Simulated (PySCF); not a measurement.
**C₇H₁₀B−: NMR shifts and electronic excitations in gas and solvents**

Aim: compute the NMR shifts and electronic excitations of C₇H₁₀B− (`C[b-]1ccccc1C`), and see what a dielectric continuum does where one was used.

Computed with PySCF 2.14.0, with density-fitted response routines of our own, on a single molecule, in the gas phase or a continuum. Atoms count from 0, in the outputs and in this text.

### Step 1. Starting geometry

18 atoms, charge -1, multiplicity 1; geometry from: GFN2-xTB.

Bonds of the start (Å): C0–B1 1.62, B1–C2 1.50, C2–C3 1.38, C3–C4 1.39, C4–C5 1.39, C5–C6 1.38, C6–C7 1.51, C6–B1 1.51, C0–H8 1.09, C0–H9 1.09, C0–H10 1.09, C2–H11 1.10, C3–H12 1.09, C4–H13 1.09, C5–H14 1.10, C7–H15 1.10, C7–H16 1.10, C7–H17 1.09.

### Step 2. Optimising the geometry at PBE0-D3(BJ)/def2-SVP

The job: settings as JSON, then the geometry in Å.

```
{"job": {"xc": "PBE0", "basis": "def2-SVP", "d3": "d3bj", "grid": 1, "kind": "geom"}, "charge": -1, "multiplicity": 1}
C     -1.100959    -2.015234    -0.154149
B     -0.021742    -0.811059    -0.058661
C      1.458393    -1.051045    -0.055150
C      2.338477     0.010763     0.031837
C      1.891064     1.322176     0.118664
C      0.530585     1.613986     0.121860
C     -0.442382     0.636653     0.039894
C     -1.889311     1.081905     0.044821
H     -1.814265    -1.863044    -0.968723
H     -0.634061    -2.989551    -0.318889
H     -1.692785    -2.099598     0.762070
H      1.911640    -2.046284    -0.120719
H      3.419636    -0.160912     0.035294
H      2.613252     2.135084     0.186932
H      0.242332     2.668289     0.194332
H     -2.373182     0.854336    -0.910792
H     -1.988472     2.158655     0.218839
H     -2.456981     0.561197     0.820885
```

The log of the run:

```text
step   0  E = -297.09060376  max force = 0.015329
step   1  E = -297.09271008  max force = 0.002000
step   2  E = -297.09272635  max force = 0.001184
step   3  E = -297.09273441  max force = 0.001132
step   4  E = -297.09274536  max force = 0.000495
step   5  E = -297.09275152  max force = 0.000757
step   6  E = -297.09276245  max force = 0.000332
optimisation converged
```

It took 72 s on 1 thread, shared host.

Relaxation path:

```
step  energy from step 0 (eV)  largest force component (eV/Å)
   0                   0.0000                          0.7882
   1                  -0.0573                          0.1028
   2                  -0.0578                          0.0609
   3                  -0.0580                          0.0582
   4                  -0.0583                          0.0255
   5                  -0.0584                          0.0389
   6                  -0.0587                          0.0171
```

Distances of close pairs at the start and the end, largest changes first:

```
  bond  before (Å)  after (Å)  change (Å)
 B1–C6       1.511      1.529      +0.018
 C2–C3       1.382      1.398      +0.016
 C0–H8       1.093      1.108      +0.014
C0–H10       1.094      1.108      +0.014
C7–H17       1.093      1.108      +0.014
 B1–C2       1.499      1.513      +0.014
 C5–C6       1.382      1.395      +0.014
C7–H15       1.095      1.108      +0.013
```

The end geometry stands in the next job.

```
                         at the end point                value
rotational constants (GHz, main isotopes)  2.884, 2.035, 1.211
```

### Step 3. NMR shieldings: PBE0/pcSseg-1 in acetonitrile

The job: settings as JSON, then the geometry in Å.

```
{"job": {"kind": "nmr", "xc": "PBE0", "basis": "pcSseg-1", "solvent": "acetonitrile", "pop": true}, "charge": -1, "multiplicity": 1}
C     -1.160799    -2.063383    -0.153743
B     -0.063490    -0.885463    -0.054824
C      1.429174    -1.135257    -0.064426
C      2.324628    -0.066194     0.027071
C      1.887268     1.260082     0.129825
C      0.514330     1.555553     0.145189
C     -0.480493     0.580633     0.060451
C     -1.924456     1.013246     0.085016
H     -1.859893    -1.910138    -0.999414
H     -0.710492    -3.064544    -0.280981
H     -1.799054    -2.108140     0.751188
H      1.869517    -2.142878    -0.142382
H      3.411390    -0.248160     0.020330
H      2.617528     2.074636     0.200756
H      0.219791     2.616239     0.230034
H     -2.459275     0.744173    -0.847568
H     -2.037942     2.105901     0.219900
H     -2.494370     0.522625     0.898124
```

Method: GIAO PBE0/pcSseg-1 NMR shielding, non-relativistic, IEF-PCM acetonitrile.

The log of the run:

```text
coarse grid: 14888 points
cycle   1  E = -297.1599162033  dE =  8.053e-01  |g| = 6.388e-01  |ddm| = 3.837e+00
cycle   2  E = -297.1359278148  dE =  2.399e-02  |g| = 7.274e-01  |ddm| = 1.679e+00
cycle   3  E = -297.2886670606  dE = -1.527e-01  |g| = 7.920e-02  |ddm| = 9.586e-01
cycle   4  E = -297.2898260791  dE = -1.159e-03  |g| = 4.354e-02  |ddm| = 1.020e-01
cycle   5  E = -297.2903195324  dE = -4.935e-04  |g| = 6.440e-03  |ddm| = 4.250e-02
cycle   6  E = -297.2903289724  dE = -9.440e-06  |g| = 2.374e-03  |ddm| = 7.576e-03
final grid: 143384 points
cycle   7  E = -297.3350728288  dE = -3.699e-05  |g| = 8.419e-03  |ddm| = 4.186e-02
cycle   8  E = -297.3350681711  dE =  4.658e-06  |g| = 9.512e-03  |ddm| = 1.760e-02
cycle   9  E = -297.3350924988  dE = -2.433e-05  |g| = 9.083e-04  |ddm| = 9.005e-03
cycle  10  E = -297.3350927178  dE = -2.191e-07  |g| = 2.481e-04  |ddm| = 1.105e-03
cycle  11  E = -297.3350927348  dE = -1.696e-08  |g| = 6.368e-05  |ddm| = 3.358e-04
cycle  12  E = -297.3350927357  dE = -9.140e-10  |g| = 2.114e-05  |ddm| = 8.853e-05
converged SCF energy = -297.3350927357

GIAO shielding tensors (ppm)
atom      isotropic    diamagn.    paramagn.     s11        s22        s33       span
  0 C      180.578     251.226     -70.648    176.731    177.418    187.585     10.854
  1 B       70.324     189.812    -119.488     25.301     52.405    133.266    107.965
  2 C       59.080     256.895    -197.814    -62.906     72.708    167.438    230.343
  3 C       49.592     253.917    -204.325    -64.510     48.612    164.674    229.184
  4 C       74.536     255.776    -181.240    -25.670     87.593    161.686    187.355
  5 C       48.352     253.609    -205.256    -58.717     61.464    142.310    201.026
  6 C       45.339     257.099    -211.761    -84.847     36.864    183.998    268.845
  7 C      158.223     246.530     -88.307    138.669    153.078    182.922     44.253
  8 H       30.684      31.005      -0.321     26.242     29.828     35.981      9.739
  9 H       30.955      30.674       0.281     26.319     29.665     36.882     10.563
 10 H       30.670      30.840      -0.170     26.429     29.488     36.092      9.664
 11 H       24.969      32.434      -7.465     23.015     23.126     28.767      5.752
 12 H       24.123      30.383      -6.260     20.734     24.680     26.954      6.219
 13 H       25.215      31.348      -6.133     21.750     26.496     27.399      5.649
 14 H       24.225      32.532      -8.307     21.254     23.564     27.858      6.604
 15 H       28.751      29.733      -0.982     24.349     27.835     34.069      9.719
 16 H       29.398      29.944      -0.546     25.097     28.821     34.277      9.180
 17 H       28.790      29.883      -1.092     24.209     28.296     33.865      9.657
```

Wall time 26 s (1 thread, shared host).

Shifts follow as δ = σ(reference) − σ, with reference shieldings (ppm) from runs at the same level and on the same kind of geometry: ¹H TMS 31.24, ¹³C TMS 185.5, ¹¹B BF3·OEt2 101.4. The references are single molecules in the same continuum. Atoms listed in one row are averaged.

```
        atoms                                      environment  σ (ppm)  δ (ppm)
           C6                      substituted aromatic carbon     45.3    140.1
           C5                                      aromatic CH     48.4    137.1
           C3                                      aromatic CH     49.6    135.9
           C2                                      aromatic CH     59.1    126.4
           C4                                      aromatic CH     74.5    110.9
           C7                methyl carbon on an aromatic ring    158.2     27.2
           C0                        methyl carbon bonded to B    180.6      4.9
          H12                       hydrogen on an aromatic CH    24.12     7.12
          H14                       hydrogen on an aromatic CH    24.23     7.01
          H11                       hydrogen on an aromatic CH    24.97     6.27
          H13                       hydrogen on an aromatic CH    25.21     6.02
H15, H16, H17  hydrogen on a methyl carbon on an aromatic ring    28.98     2.26
  H8, H9, H10          hydrogen on a methyl carbon bonded to B    30.77     0.47
           B1        boron bonded to 3 C, in a 6-membered ring     70.3     31.0
```

The run also stored atomic charges by several schemes (e):

```
atoms  Mulliken    IAO  Hirshfeld  ESP fit
   C0     -0.55  -0.55      -0.22    -0.69
   B1      0.37  -0.03      -0.03     0.37
   C2     -0.41  -0.36      -0.22    -0.71
   C3     -0.17  -0.18      -0.12    -0.06
   C4     -0.23  -0.27      -0.15    -0.46
   C5     -0.14  -0.19      -0.12    -0.19
   C6     -0.48  -0.17      -0.13    -0.08
   C7     -0.22  -0.40      -0.14    -0.50
```

Mayer bond orders: C0–B1 0.98, B1–C2 1.26, C2–C3 1.50, C3–C4 1.44, C4–C5 1.41, C5–C6 1.52, C6–C7 1.07, C6–B1 1.14.

Ring of atoms B1, C2, C3, C4, C5, C6: NICS(0) -6.5, NICS(1) -8.9, NICS(1)zz -24.5 ppm (means of both faces).

### Step 4. NMR shieldings: PBE0/pcSseg-1 in dichloromethane

Settings changed since step 3:

```diff
@@ -1,2 +1,2 @@
-{"job": {"kind": "nmr", "xc": "PBE0", "basis": "pcSseg-1", "solvent": "acetonitrile", "pop": true}, "charge": -1, "multiplicity": 1}
+{"job": {"kind": "nmr", "xc": "PBE0", "basis": "pcSseg-1", "solvent": "dichloromethane", "pop": false}, "charge": -1, "multiplicity": 1}
 C     -1.160799    -2.063383    -0.153743
```

Level: GIAO PBE0/pcSseg-1 NMR shielding, non-relativistic, IEF-PCM dichloromethane.

The log of the run:

```text
coarse grid: 14888 points
cycle   1  E = -297.1494350314  dE =  8.157e-01  |g| = 6.450e-01  |ddm| = 3.837e+00
cycle   2  E = -297.1198916516  dE =  2.954e-02  |g| = 7.458e-01  |ddm| = 1.739e+00
cycle   3  E = -297.2805843713  dE = -1.607e-01  |g| = 8.315e-02  |ddm| = 1.006e+00
cycle   4  E = -297.2818895714  dE = -1.305e-03  |g| = 4.486e-02  |ddm| = 1.086e-01
cycle   5  E = -297.2824167715  dE = -5.272e-04  |g| = 6.717e-03  |ddm| = 4.460e-02
cycle   6  E = -297.2824268839  dE = -1.011e-05  |g| = 2.503e-03  |ddm| = 7.914e-03
cycle   7  E = -297.2824285152  dE = -1.631e-06  |g| = 5.413e-04  |ddm| = 2.571e-03
final grid: 143384 points
cycle   8  E = -297.3271915371  dE = -3.716e-05  |g| = 8.055e-03  |ddm| = 4.161e-02
cycle   9  E = -297.3271878916  dE =  3.645e-06  |g| = 8.954e-03  |ddm| = 1.759e-02
cycle  10  E = -297.3272096208  dE = -2.173e-05  |g| = 8.668e-04  |ddm| = 9.163e-03
cycle  11  E = -297.3272098151  dE = -1.943e-07  |g| = 2.408e-04  |ddm| = 1.032e-03
cycle  12  E = -297.3272098309  dE = -1.582e-08  |g| = 5.048e-05  |ddm| = 2.929e-04
cycle  13  E = -297.3272098315  dE = -5.952e-10  |g| = 1.918e-05  |ddm| = 8.096e-05
converged SCF energy = -297.3272098315

GIAO shielding tensors (ppm)
atom      isotropic    diamagn.    paramagn.     s11        s22        s33       span
  0 C      180.400     251.080     -70.680    176.483    177.289    187.426     10.943
  1 B       70.365     189.741    -119.376     25.188     52.764    133.144    107.956
  2 C       58.791     256.738    -197.946    -63.099     72.511    166.962    230.061
  3 C       49.669     253.795    -204.126    -64.545     49.535    164.016    228.562
  4 C       74.673     255.674    -181.001    -25.399     88.364    161.054    186.453
  5 C       48.501     253.571    -205.070    -58.565     62.526    141.543    200.108
  6 C       45.963     256.997    -211.033    -84.117     38.256    183.751    267.868
  7 C      158.015     246.535     -88.520    138.232    153.006    182.807     44.575
  8 H       30.718      31.042      -0.324     26.297     29.877     35.981      9.684
  9 H       30.970      30.693       0.277     26.354     29.687     36.868     10.513
 10 H       30.701      30.876      -0.175     26.480     29.533     36.089      9.610
 11 H       24.998      32.411      -7.413     23.023     23.162     28.809      5.785
 12 H       24.171      30.391      -6.220     20.800     24.718     26.995      6.195
 13 H       25.279      31.370      -6.091     21.832     26.542     27.462      5.630
 14 H       24.288      32.547      -8.258     21.344     23.612     27.909      6.566
 15 H       28.771      29.792      -1.021     24.382     27.858     34.073      9.692
 16 H       29.460      30.016      -0.556     25.203     28.893     34.282      9.079
 17 H       28.810      29.938      -1.128     24.242     28.319     33.869      9.628
```

Run time: 25 s. Hardware: 1 thread, shared host.

This run: δ C6 139.4, C5 136.8, C3 135.7, C2 126.5, H12 7.07, H14 6.95 ppm.

(Continued in part 2 of 2.)
